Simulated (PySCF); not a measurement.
**CaH (SMILES [CaH]): UB3LYP/STO-3G**

Aim: the vertical doublet–quartet gap of CaH at UB3LYP/STO-3G, from 2 runs. Input form: a Python script.

The calculation is run with PySCF 2.14.0.

11 further runs of the same task are left out: 11 set aside as unsound or not needed.

### 1 The structure to begin with

The species is CaH (2 atoms), meant as a doublet with charge 0. SMILES: `[CaH]`. Geometry: a GFN2-xTB relaxation, a rough one for these elements and not checked as a minimum.

Bond lengths: Ca1–H2 2.030 Å.

### 2 A single-point energy at UB3LYP/STO-3G

Input file calc.py:

```python
from pyscf import gto, dft

mol = gto.M(
    atom=[
    ('Ca', (0.000000, 0.000000, 0.000000)),
    ('H', (0.000000, 0.000000, 2.029880)),
],
    max_memory=1860,
    basis='sto-3g',
    verbose=3,
    spin=1,
)

calc0 = dft.UKS(mol, xc='b3lyp')
calc0.conv_tol = 1e-10
calc0.grids.level = 5
calc0.kernel()
if not calc0.converged:
    calc0 = calc0.newton().run(calc0.mo_coeff, calc0.mo_occ)

etot = calc0.e_tot
print('Final energy', etot)
```

Command:

```
$ OMP_NUM_THREADS=1 python calc.py
```

Log:

```text
WARN: HOMO -0.091874897089051 >= LUMO -0.0918748970890503

converged SCF energy = -671.245910702815  <S^2> = 0.75832163  2S+1 = 2.0083044
Final energy -671.2459107028149
```

Wall time 1.6 s (1 thread of Intel Xeon Platinum 8488C (Sapphire Rapids), shared host); peak memory 0.16 GiB.

### 3 The quartet at the same level

Input file run.py:

```python
from pyscf import gto, dft

system = gto.Mole()
system.atom = '''
Ca     0.000000     0.000000     0.000000
H      0.000000     0.000000     3.835917
'''
system.unit = 'bohr'
system.spin = 3
system.basis = 'sto-3g'
system.max_memory = 1860
system.verbose = 3
system.build()

mf = dft.UKS(system, xc='b3lyp')
mf.grids.level = 5
mf.conv_tol = 1e-10
mf.kernel()
if not mf.converged:
    mf = mf.newton().run(mf.mo_coeff, mf.mo_occ)

e_tot = mf.e_tot
print('E(%s) = %.9f' % ('B3LYP', e_tot))
```

Command:

```
$ OMP_NUM_THREADS=1 python run.py
```

Log:

```text
WARN: HOMO 0.0366268057057562 >= LUMO -0.278022213457894

WARN: HOMO 0.0231600523921811 >= LUMO -0.14563063443047

WARN: HOMO 0.0183325138383527 >= LUMO -0.115653807935063

WARN: HOMO 0.0187246212446155 >= LUMO -0.113496548220528

WARN: HOMO 0.0187094148545288 >= LUMO -0.113419772653957

WARN: HOMO 0.0187098164081148 >= LUMO -0.113409482336887

WARN: HOMO 0.0187097962169823 >= LUMO -0.113409059188911

converged SCF energy = -671.047170367068  <S^2> = 3.7500263  2S+1 = 4.0000132
E(B3LYP) = -671.047170367
```

It took 1.3 s on 1 thread of Intel Xeon Platinum 8488C (Sapphire Rapids), shared host; peak memory 0.17 GiB.

### 4 Outcome

At UB3LYP/STO-3G:

```
                                        quantity          value
                           doublet: total energy  -671.24591 Eh
                          doublet: dipole moment         1.51 D
     doublet: HOMO energy (highest over α and β)       -2.27 eV
      doublet: LUMO energy (lowest over α and β)        0.13 eV
                                   doublet: ⟨S²⟩          0.758
                           quartet: total energy  -671.04717 Eh
                          quartet: dipole moment         2.64 D
     quartet: HOMO energy (highest over α and β)        0.51 eV
                                   quartet: ⟨S²⟩          3.750
vertical energy of the quartet above the doublet       5.408 eV
```

In words: At this shape the quartet lies 5.41 eV (522 kJ/mol) above the doublet. In a minimal basis such a difference can be off by several eV, whatever the method.
